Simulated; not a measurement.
# MgCd7: what a guessed cell relaxes into

The task: take a trial cell of MgCd7 to zero force and stress.

Method: DFT PBE, scalar-relativistic, plane waves, PAW.

## (1) The starting structure

The structure is cubic, space group Pm-3m (No. 221). Conventional cell: a = 5.893 Å, b = 5.893 Å, c = 5.893 Å, α = 90.00°, β = 90.00°, γ = 90.00°. Around Mg (site symmetry m-3m) lie 6 Cd at 1.97 Å. Cd (site symmetry 4mm) is surrounded by 1 Cd at 1.96 Å and 1 Mg at 1.97 Å. Cd (site symmetry m-3m) has 24 Cd at 4.28 Å in its first shell of neighbours.

Structure file:

```
CELL_PARAMETERS angstrom
5.89288 0.00000 0.00000
0.00000 5.89288 0.00000
0.00000 0.00000 5.89288
ATOMIC_POSITIONS crystal
Mg 0.00000 0.00000 0.00000
Cd 0.33403 0.00000 0.00000
Cd 0.66597 0.00000 0.00000
Cd 0.00000 0.33403 0.00000
Cd 0.00000 0.66597 0.00000
Cd 0.00000 0.00000 0.33403
Cd 0.00000 0.00000 0.66597
Cd 0.50000 0.50000 0.50000
```

The cell is invented: random cell by space group and Wyckoff sites (Pm-3m, No. 221). The dimensions are guesses.

## (2) The guess as it stands, on a coarse mesh

File input.yaml:

```yaml
crystal:
  lattice:
    - [5.89288106, 0.0, 0.0]
    - [0.0, 5.89288106, 0.0]
    - [0.0, 0.0, 5.89288106]
  atoms:
    - { symbol: Mg, position: [0.0, 0.0, 0.0] }
    - { symbol: Cd, position: [0.33402913, 0.0, 0.0] }
    - { symbol: Cd, position: [0.66597087, 0.0, 0.0] }
    - { symbol: Cd, position: [0.0, 0.33402913, 0.0] }
    - { symbol: Cd, position: [0.0, 0.66597087, 0.0] }
    - { symbol: Cd, position: [0.0, 0.0, 0.33402913] }
    - { symbol: Cd, position: [0.0, 0.0, 0.66597087] }
    - { symbol: Cd, position: [0.5, 0.5, 0.5] }
basis:
  ecutwfc: 420
kpoints:
  mp_grid: { grid: [4, 4, 4] }
hamiltonian:
  xc: pbe
scf:
  occupations: { method: gaussian, width: 0.1 }
  lower_state_search: "off"
output:
  forces: true
  stress: true
  eigenvalues: true
```

Launch:

```console
$ dft run input.yaml --threads 1 --pin off --max-ram 2560MiB --backend cpu --events-out ev --progress --plain --runs-dir out
```

The program printed (excerpt; [...] marks lines left out):

```text
[...]
SCF converged after 10 iterations
Free energy (F): -59669.852460 eV
[...]
E sigma→0 (E₀):  -59669.833925 eV
Entropy (-TS):   -0.037071 eV (-4.634 meV/atom)
Fermi energy:    10.548597 eV
[...]
--- Forces (eV/Å), atoms counted from 1 ---
  atom   1  Mg    -0.00000000    -0.00000000    -0.00000000
  atom   2  Cd    -8.92049609     0.00000000     0.00000000
  atom   3  Cd     8.92049609    -0.00000000     0.00000000
  atom   4  Cd    -0.00000000    -8.92049609     0.00000000
  atom   5  Cd     0.00000000     8.92049609     0.00000000
  atom   6  Cd    -0.00000000    -0.00000000    -8.92049609
  atom   7  Cd    -0.00000000     0.00000000     8.92049609
  atom   8  Cd     0.00000000     0.00000000     0.00000000
[...]
--- Stress (GPa, compression-positive) ---
       69.134242       0.000000       0.000000
        0.000000      69.134242       0.000000
        0.000000       0.000000      69.134242
  P = ⅓ Tr σ = 69.1342 GPa (691.342 kbar)
--- Band table (eV; the first three rows and the last of 10) ---
[...]
```

Run time: 23 s. Hardware: 1 thread of Intel Xeon at 2.50GHz (Skylake/Cascade Lake), shared host; peak memory 0.51 GiB.

From the probe: pressure 69.1 GPa, largest force 8.92 eV/Å, gap on this mesh none (metal). A cheap, loose relaxation comes first.

## (3) Coarse relaxation

input.yaml: that of step 2 with these lines changed.

```diff
@@ -27 +27,6 @@
   eigenvalues: true
+relax:
+  adjacent_minimum: "off"
+  f_tol: 0.04
+  max_steps: 70
+  cell: { stress_tol: 0.4 }
```

Launch:

```console
$ dft run input.yaml --threads 1 --pin off --max-ram 2560MiB --backend cpu --events-out ev --progress --plain --runs-dir out
```

The program printed:

```text
Warning: RAYON_NUM_THREADS=1 ignored (pool sized by the plan → 1); use --threads N
Engine: dft, x86_64-unknown-linux-gnu
Pseudopotentials: kind: paw
Pseudopotential: Mg, paw, valence charge 10, recommended cutoff 420 eV (normal), Mg.paw
Pseudopotential: Cd, paw, valence charge 20, recommended cutoff 420 eV (normal), Cd.paw
Functional definition: PBE
  parameter kappa = 0.804
  parameter beta = 0.06672455060314922
  exchange = pbe_x(kappa = kappa, mu = beta*pi^2/3)
  correlation = pbe_c(beta = beta)
Crystal: 8 atoms, lattice volume = 204.636 Å³
Basis set: ecut = 420 eV, 3911 PW (Γ), exchange–correlation on 80×80×80 points (8 copies of the dense FFT grid, shifted against one another)
Bands: 90, of which v1, the nominal top of the filled ones, is band 75 counted from 1 (74 counted from 0)
Symmetry: 48 space group operations
Space group: Pm-3m (ITA 221), of the structure as read, at distance tolerance 5.9e-5 Å
k-points: 10 of 64
Non-local potential: Mg, projectors of the file, l = 0: 3, l = 1: 2, l = 2: 1
Non-local potential: Cd, projectors of the file, l = 0: 3, l = 1: 2, l = 2: 2, l = 3: 1
PAW form: soft (Blöchl's): semilocal exchange-correlation on the pseudo side does not see the compensation charge
PAW one-centre angular grid: Mg, 110 points (default); XC on 64 Gauss nodes
PAW one-centre angular grid: Cd, 590 points (default); XC on 64 Gauss nodes
Initial density: superposition of atomic densities (neutral atoms: chi_scale 0, normalization atom), corrected by the library's trained network
Initial wavefunctions: pseudopotential atomic-orbital guess
Functional: x = pbe(κ = 0.804, μ = 0.2195149727645171), c = pbe(β = 0.06672455060314922)
SCF iter   1: F=—  HF=-59669.894434 eV  |F-HF|=—  |Δ(HF+E_count)|=         —  Δρ=6.16e-3  dr2=2.08e-1  ethr=1.77e-3  ⟨swp⟩=6.0  Hψ=3550  notcnv=0  defer=28
preconditioner: auto → LDOS  [metal: Δε(μ)=0.095 eV  Ē_g=13.495 eV  σ=0.100 eV  W_gap=0.48  n_scr=56 (ndim 8)  ℏωp=24.1 eV  f_vac=0.258  D(μ)=7.70/eV (n_scr^D=56)  β→1.0]
SCF iter   2: F=—  HF=-59669.864308 eV  |F-HF|=—  |Δ(HF+E_count)|=   3.01e-2  Δρ=3.92e-3  dr2=5.20e-2  ethr=1.39e-4  ⟨swp⟩=2.0  Hψ=1547  notcnv=0  defer=69
SCF iter   3: F=—  HF=-59669.861694 eV  |F-HF|=—  |Δ(HF+E_count)|=   2.61e-3  Δρ=2.90e-3  dr2=3.57e-2  ethr=3.47e-5  ⟨swp⟩=2.0  Hψ=1433  notcnv=0  defer=69
SCF iter   4: F=—  HF=-59669.853804 eV  |F-HF|=—  |Δ(HF+E_count)|=   7.89e-3  Δρ=8.14e-4  dr2=3.58e-3  ethr=2.38e-5  ⟨swp⟩=2.0  Hψ=1262  notcnv=0  defer=69
SCF iter   5: F=—  HF=-59669.853155 eV  |F-HF|=—  |Δ(HF+E_count)|=   6.49e-4  Δρ=7.28e-4  dr2=9.89e-4  ethr=2.39e-6  ⟨swp⟩=2.0  Hψ=1323  notcnv=0  defer=69
SCF iter   6: F=—  HF=-59669.852833 eV  |F-HF|=—  |Δ(HF+E_count)|=   3.22e-4  Δρ=1.42e-4  dr2=4.15e-5  ethr=6.59e-7  ⟨swp⟩=2.0  Hψ=1320  notcnv=0  defer=69
SCF iter   7: F=—  HF=-59669.852460 eV  |F-HF|=—  |Δ(HF+E_count)|=   3.73e-4  Δρ=3.68e-5  dr2=2.60e-6  ethr=2.77e-8  ⟨swp⟩=3.0  Hψ=1310  notcnv=0  defer=69
SCF iter   8: F=—  HF=-59669.852460 eV  |F-HF|=—  |Δ(HF+E_count)|=   8.28e-7  Δρ=2.83e-5  dr2=1.47e-6  ethr=1.73e-9  ⟨swp⟩=2.0  Hψ=1528  notcnv=0  defer=69
SCF iter   9: F=—  HF=-59669.852460 eV  |F-HF|=—  |Δ(HF+E_count)|=   3.63e-7  Δρ=7.15e-6  dr2=1.11e-7  ethr=9.83e-10  ⟨swp⟩=2.0  Hψ=1519  notcnv=0  defer=69
SCF iter  10: F=-59669.852460 eV  HF=-59669.852460 eV  |F-HF|=8.38e-9  |Δ(HF+E_count)|=   3.47e-8  Δρ=2.36e-6  dr2=1.03e-8  ethr=6.67e-11  ⟨swp⟩=10.8  Hψ=4044  notcnv=0
SCF 1 converged in 10 iterations: F = -59669.852460 eV  dr2 = 1.03e-8
relax step   1: F+E_penalty+E_count = -59669.85246012 eV  Δ(F+E_penalty+E_count) = +0.000e0 eV  max|allowed force component| = 8.920e0 eV/Å  Δτ_max = 0.0000 Å  P = +69.134 GPa  Ω = 204.636 Å³  (10 SCF iters, dr2 threshold 1.00e-7 eV, accepted)
[... from here on, the SCF cycles and remarks between the steps are left out ...]
relax step   2: F+E_penalty+E_count = -59680.91416495 eV  Δ(F+E_penalty+E_count) = -1.106e1 eV  max|allowed force component| = 3.907e0 eV/Å  Δτ_max = 0.0783 Å  P = +41.082 GPa  Ω = 236.050 Å³  energy of the carried Pulay correction = -1.284e-2 eV  (8 SCF iters, dr2 threshold 8.00e-7 eV, accepted)
relax step   3: F+E_penalty+E_count = -59688.24630318 eV  Δ(F+E_penalty+E_count) = -7.332e0 eV  max|allowed force component| = 1.835e-1 eV/Å  Δτ_max = 0.0374 Å  P = +25.130 GPa  Ω = 270.165 Å³  energy of the carried Pulay correction = -2.488e-2 eV  (9 SCF iters, dr2 threshold 8.00e-7 eV, accepted)
relax step   4: F+E_penalty+E_count = -59692.71790261 eV  Δ(F+E_penalty+E_count) = -4.472e0 eV  max|allowed force component| = 2.541e-1 eV/Å  Δτ_max = 0.0112 Å  P = +13.700 GPa  Ω = 307.784 Å³  energy of the carried Pulay correction = -3.634e-2 eV  (8 SCF iters, dr2 threshold 8.00e-7 eV, accepted)
relax step   5: F+E_penalty+E_count = -59694.86131546 eV  Δ(F+E_penalty+E_count) = -2.143e0 eV  max|allowed force component| = 1.801e-1 eV/Å  Δτ_max = 0.0058 Å  P = +3.049 GPa  Ω = 349.283 Å³  energy of the carried Pulay correction = -4.723e-2 eV  (8 SCF iters, dr2 threshold 8.00e-7 eV, accepted)
relax step   6: F+E_penalty+E_count = -59694.96315185 eV  Δ(F+E_penalty+E_count) = -1.018e-1 eV  max|allowed force component| = 9.628e-2 eV/Å  Δτ_max = 0.0005 Å  P = -0.634 GPa  Ω = 363.161 Å³  energy of the carried Pulay correction = -5.053e-2 eV  (6 SCF iters, dr2 threshold 8.00e-7 eV, accepted)
relax step   7: F+E_penalty+E_count = -59694.96902374 eV  Δ(F+E_penalty+E_count) = -5.872e-3 eV  max|allowed force component| = 6.841e-2 eV/Å  Δτ_max = 0.0010 Å  P = +0.036 GPa  Ω = 360.650 Å³  energy of the carried Pulay correction = -4.995e-2 eV  (5 SCF iters, dr2 threshold 8.00e-7 eV, accepted)
relax step   8: F+E_penalty+E_count = -59694.96938180 eV  Δ(F+E_penalty+E_count) = -3.581e-4 eV  max|allowed force component| = 5.152e-3 eV/Å  Δτ_max = 0.0014 Å  P = +0.004 GPa  Ω = 360.728 Å³  energy of the carried Pulay correction = -4.996e-2 eV  (3 SCF iters, dr2 threshold 2.93e-7 eV, accepted)
relax step   9: F+E_penalty+E_count = -59696.73583920 eV  Δ(F+E_penalty+E_count) = -1.766e0 eV  max|allowed force component| = 3.774e-2 eV/Å  Δτ_max = 0.0000 Å  P = +8.002 GPa  Ω = 360.728 Å³  stress off target by 8.00e0 GPa  SCF on the basis re-selected at this cell (its energy is not comparable with the rows above)  (9 SCF iters)
relax step  10: F+E_penalty+E_count = -59698.12107014 eV  Δ(F+E_penalty+E_count) = -1.385e0 eV  max|allowed force component| = 2.167e-2 eV/Å  Δτ_max = 0.0040 Å  P = +5.286 GPa  Ω = 394.804 Å³  energy of the carried Pulay correction = -5.980e-3 eV  (7 SCF iters, dr2 threshold 8.00e-7 eV, accepted)
relax step  11: F+E_penalty+E_count = -59699.31340019 eV  Δ(F+E_penalty+E_count) = -1.192e0 eV  max|allowed force component| = 8.476e-3 eV/Å  Δτ_max = 0.0049 Å  P = +2.887 GPa  Ω = 443.027 Å³  energy of the carried Pulay correction = -1.402e-2 eV  (7 SCF iters, dr2 threshold 8.00e-7 eV, accepted)
relax step  12: F+E_penalty+E_count = -59699.96607546 eV  Δ(F+E_penalty+E_count) = -6.527e-1 eV  max|allowed force component| = 4.799e-2 eV/Å  Δτ_max = 0.0049 Å  P = +1.380 GPa  Ω = 495.023 Å³  energy of the carried Pulay correction = -2.214e-2 eV  (8 SCF iters, dr2 threshold 8.00e-7 eV, accepted)
relax step  13: F+E_penalty+E_count = -59700.12992710 eV  Δ(F+E_penalty+E_count) = -1.639e-1 eV  max|allowed force component| = 3.954e-2 eV/Å  Δτ_max = 0.0025 Å  P = -0.532 GPa  Ω = 552.423 Å³  energy of the carried Pulay correction = -3.048e-2 eV  (8 SCF iters, dr2 threshold 8.00e-7 eV, accepted)
relax step  14: F+E_penalty+E_count = -59700.15531228 eV  Δ(F+E_penalty+E_count) = -2.539e-2 eV  max|allowed force component| = 1.228e-2 eV/Å  Δτ_max = 0.0011 Å  P = +0.103 GPa  Ω = 535.168 Å³  energy of the carried Pulay correction = -2.804e-2 eV  (6 SCF iters, dr2 threshold 7.07e-7 eV, accepted)
relax step  15: F+E_penalty+E_count = -59700.36617277 eV  Δ(F+E_penalty+E_count) = -2.109e-1 eV  max|allowed force component| = 1.263e-2 eV/Å  Δτ_max = 0.0000 Å  P = +0.989 GPa  Ω = 535.168 Å³  stress off target by 9.89e-1 GPa  SCF on the basis re-selected at this cell (its energy is not comparable with the rows above)  (8 SCF iters)
relax step  16: F+E_penalty+E_count = -59700.48869424 eV  Δ(F+E_penalty+E_count) = -1.225e-1 eV  max|allowed force component| = 2.295e-2 eV/Å  Δτ_max = 0.0001 Å  P = +0.632 GPa  Ω = 560.154 Å³  energy of the carried Pulay correction = -2.780e-3 eV  (7 SCF iters, dr2 threshold 8.00e-7 eV, accepted)
relax step  17: F+E_penalty+E_count = -59700.59932294 eV  Δ(F+E_penalty+E_count) = -1.106e-1 eV  max|allowed force component| = 4.015e-2 eV/Å  Δτ_max = 0.0057 Å  P = +0.026 GPa  Ω = 622.392 Å³  energy of the carried Pulay correction = -9.092e-3 eV  (8 SCF iters, dr2 threshold 8.00e-7 eV, accepted)
relax step  18: F+E_penalty+E_count = -59700.59964422 eV  Δ(F+E_penalty+E_count) = -3.213e-4 eV  max|allowed force component| = 9.051e-3 eV/Å  Δτ_max = 0.0043 Å  P = -0.010 GPa  Ω = 627.671 Å³  energy of the carried Pulay correction = -9.591e-3 eV  (6 SCF iters, dr2 threshold 1.01e-7 eV, accepted)
relax step  19: F+E_penalty+E_count = -59700.60639958 eV  Δ(F+E_penalty+E_count) = -6.755e-3 eV  max|allowed force component| = 9.104e-3 eV/Å  Δτ_max = 0.0000 Å  P = -0.014 GPa  Ω = 627.671 Å³  stress off target by 1.44e-2 GPa  SCF on the basis re-selected at this cell (its energy is not comparable with the rows above)  (6 SCF iters)
basis re-selected at this cell: Δ(F+E_penalty+E_count) = -6.755e-3 eV, ΔP = -0.004 GPa vs the last step (what re-selecting the basis moved, of the pressure what is left beyond the Pulay correction that the steps carried, after the strain that the cell walked since its last selection, with what the two solves' SCF thresholds leave and, on support functions, any second-order correction that the steps lacked; it is no measure of the basis error at this ecutwfc). This SCF's stress stands 1.44e-2 GPa from its target on what of the cell is left free (relax.cell.stress_tol is 4.00e-1 GPa) and its largest allowed force component is 9.10e-3 eV/Å (relax.f_tol is 4.00e-2 eV/Å): within both
SCF converged after 6 iterations
Free energy (F): -59700.606400 eV
Harris-Foulkes:  -59700.606400 eV  (|F-HF|=1.16e-10)
Internal energy: -59700.575552 eV  (E = F + TS)
E sigma→0 (E₀):  -59700.590976 eV
Entropy (-TS):   -0.030848 eV (-3.856 meV/atom)
Fermi energy:    1.642633 eV
--- Per-component energies (eV) ---
  E_band       = -4960.129113
  E_kinetic    = 3609.776178
  E_local      = -42755.690056  (includes V_loc(G=0)·N_el)
  E_nonlocal   = 317.391286
  E_hartree    = 19625.915638
  E_xc         = -1259.075463
  E_vxc        = -1577.975357  (∫ρ·V_xc dr)
  E_paw        = -28870.580511  (= ΣΔE_a)
  E_vpaw       = -3805.462144  (= ΣTr[D̂ρ^β])
  E_aug_tail   = 0.000084  (compensation charges beyond the density's cutoff)
  E_ewald      = -10368.312707
  E_smearing   = -0.030848  (= −TS)
  E_closure    = -0.000000  (closes the sum)
  Σ components = -59700.606400   (vs F -59700.606400, Δ=0.00e0)
--- Forces (eV/Å), atoms counted from 1 ---
  atom   1  Mg     0.00000000    -0.00000000     0.00000000
  atom   2  Cd     0.00910427    -0.00000000     0.00000000
  atom   3  Cd    -0.00910427     0.00000000    -0.00000000
  atom   4  Cd     0.00000000     0.00910427     0.00000000
  atom   5  Cd    -0.00000000    -0.00910427    -0.00000000
  atom   6  Cd     0.00000000    -0.00000000     0.00910427
  atom   7  Cd    -0.00000000     0.00000000    -0.00910427
  atom   8  Cd     0.00000000     0.00000000     0.00000000
  max |Σ_I F_I| component: 3.52e-18 eV/Å
--- Stress (GPa, compression-positive) ---
       -0.014365       0.000000      -0.000000
        0.000000      -0.014365      -0.000000
       -0.000000      -0.000000      -0.014365
  P = ⅓ Tr σ = -0.0144 GPa (-0.144 kbar)
--- Band table (eV; the first three rows and the last of 10) ---
  k-point 0: bands = ["-101.3821", "-101.3821", "-101.3821", "-101.3803", "-101.3803", "-101.3803", "-101.1571", "-74.3782", "-62.4480", "-62.4480", "-62.4480", "-62.4480", "-62.4480", "-62.4480", "-62.4459", "-62.4459", "-62.4459", "-62.4457", "-62.4457", "-62.4457", "-62.4212", "-62.4209", "-62.4209", "-62.3934", "-62.3934", "-62.3934", "-62.2161", "-62.2161", "-62.2161", "-41.1308", "-41.1308", "-41.1308", "-7.7855", "-7.6421", "-7.6421", "-7.4235", "-7.4235", "-7.4235", "-7.3858", "-7.3858", "-7.3858", "-7.2770", "-7.2770", "-7.2559", "-7.2559", "-7.2559", "-7.2310", "-7.2123", "-7.1975", "-7.1975", "-7.1975", "-7.1871", "-7.1871", "-7.1230", "-7.1230", "-7.1230", "-7.0258", "-7.0258", "-7.0258", "-7.0258", "-7.0258", "-6.9956", "-6.9956", "-6.9956", "-6.9715", "-6.9715", "-6.9715", "-3.6207", "-1.8368", "-1.8368", "-0.9791", "-0.9791", "-0.9791", "-0.9700", "-0.1304", "3.0082", "3.0082", "3.0082", "3.2113", "3.2113", "3.2113", "3.3859", "3.3859", "3.3859", "4.2109", "4.2109", "4.2109", "4.7162", "4.7162", "5.1450"]
[... 3 lines left out ...]
--- Relaxed structure (16 steps of the walk, 16 accepted, 3 SCFs on fresh bases) ---
  F+E_penalty+E_count = -59700.60639958 eV   max|allowed force component| = 9.104e-3 eV/Å   (the final SCF, on the basis selected at the relaxed cell)
  cell:  # Å, volume = 627.6708 Å³
    - [8.562040970256245, -6.909273675489209e-33, 5.520999173910075e-33]
    - [-5.1117390607277874e-33, 8.562040970256245, 3.2098832406453924e-34]
    - [-2.4395112628904986e-33, 3.2098832406453924e-34, 8.562040970256245]
  atoms:
    - { symbol: Mg, position: [-2.0008377066717805e-19, -2.299813455944564e-19, -1.287895535328954e-19] }
    - { symbol: Cd, position: [0.33202962736684294, -2.299813455944585e-19, -1.287895535328949e-19] }
    - { symbol: Cd, position: [0.6679703726331572, -2.2998134559445823e-19, -1.287895535328954e-19] }
    - { symbol: Cd, position: [-2.0008377066717473e-19, 0.33202962736684294, -1.287895535328949e-19] }
    - { symbol: Cd, position: [-2.0008377066717581e-19, 0.6679703726331572, -1.2878955353289496e-19] }
    - { symbol: Cd, position: [-2.0008377066717637e-19, -2.2998134559445515e-19, 0.33202962736684294] }
    - { symbol: Cd, position: [-2.000837706671755e-19, -2.299813455944551e-19, 0.6679703726331572] }
    - { symbol: Cd, position: [0.5, 0.5, 0.5] }
```

Wall time 13 min (1 thread of Intel Xeon at 2.50GHz (Skylake/Cascade Lake), shared host); peak memory 0.94 GiB.

Step by step:

| step | E - E(step 1) (eV/cell) | largest force component (eV/Å) | pressure (GPa) | volume (Å³) |
| --- | --- | --- | --- | --- |
| 1 | 0.0000 | 8.9205 | 69.13 | 204.64 |
| 2 | -11.0617 | 3.9073 | 41.08 | 236.05 |
| 3 | -18.3938 | 0.1835 | 25.13 | 270.17 |
| 4 | -22.8654 | 0.2541 | 13.70 | 307.78 |
| 5 | -25.0089 | 0.1801 | 3.05 | 349.28 |
| 6 | -25.1107 | 0.0963 | -0.63 | 363.16 |
| 7 | -25.1166 | 0.0684 | 0.04 | 360.65 |
| 8 | -25.1169 | 0.0052 | 0.00 | 360.73 |
| 9 | -26.8834 | 0.0377 | 8.00 | 360.73 |
| 10 | -28.2686 | 0.0217 | 5.29 | 394.80 |
| 11 | -29.4609 | 0.0085 | 2.89 | 443.03 |
| 12 | -30.1136 | 0.0480 | 1.38 | 495.02 |
| 13 | -30.2775 | 0.0395 | -0.53 | 552.42 |
| 14 | -30.3029 | 0.0123 | 0.10 | 535.17 |
| 15 | -30.5137 | 0.0126 | 0.99 | 535.17 |
| 16 | -30.6362 | 0.0230 | 0.63 | 560.15 |
| 17 | -30.7469 | 0.0402 | 0.03 | 622.39 |
| 18 | -30.7472 | 0.0091 | -0.01 | 627.67 |
| 19 | -30.7539 | 0.0091 | -0.01 | 627.67 |

Step 1 is the start. Steps 9, 15, 19 each repeat the geometry before them on a plane-wave basis chosen anew, so the energy can jump there without any move.

|  | before | after | change |
| --- | --- | --- | --- |
| a (Å) | 5.893 | 8.562 | +45.3 % |
| b (Å) | 5.893 | 8.562 | +45.3 % |
| c (Å) | 5.893 | 8.562 | +45.3 % |
| volume (Å³/atom) | 25.58 | 78.46 | +206.7 % |
| shortest distance (Å) | 1.956 | 2.843 | +45.3 % |
| space group (0.01 Å) | Pm-3m | Pm-3m | same |

Forces and stress were held to the start's 48 operations: a distortion of lower symmetry was not tested.

(Part 1 of 2 ends here.)
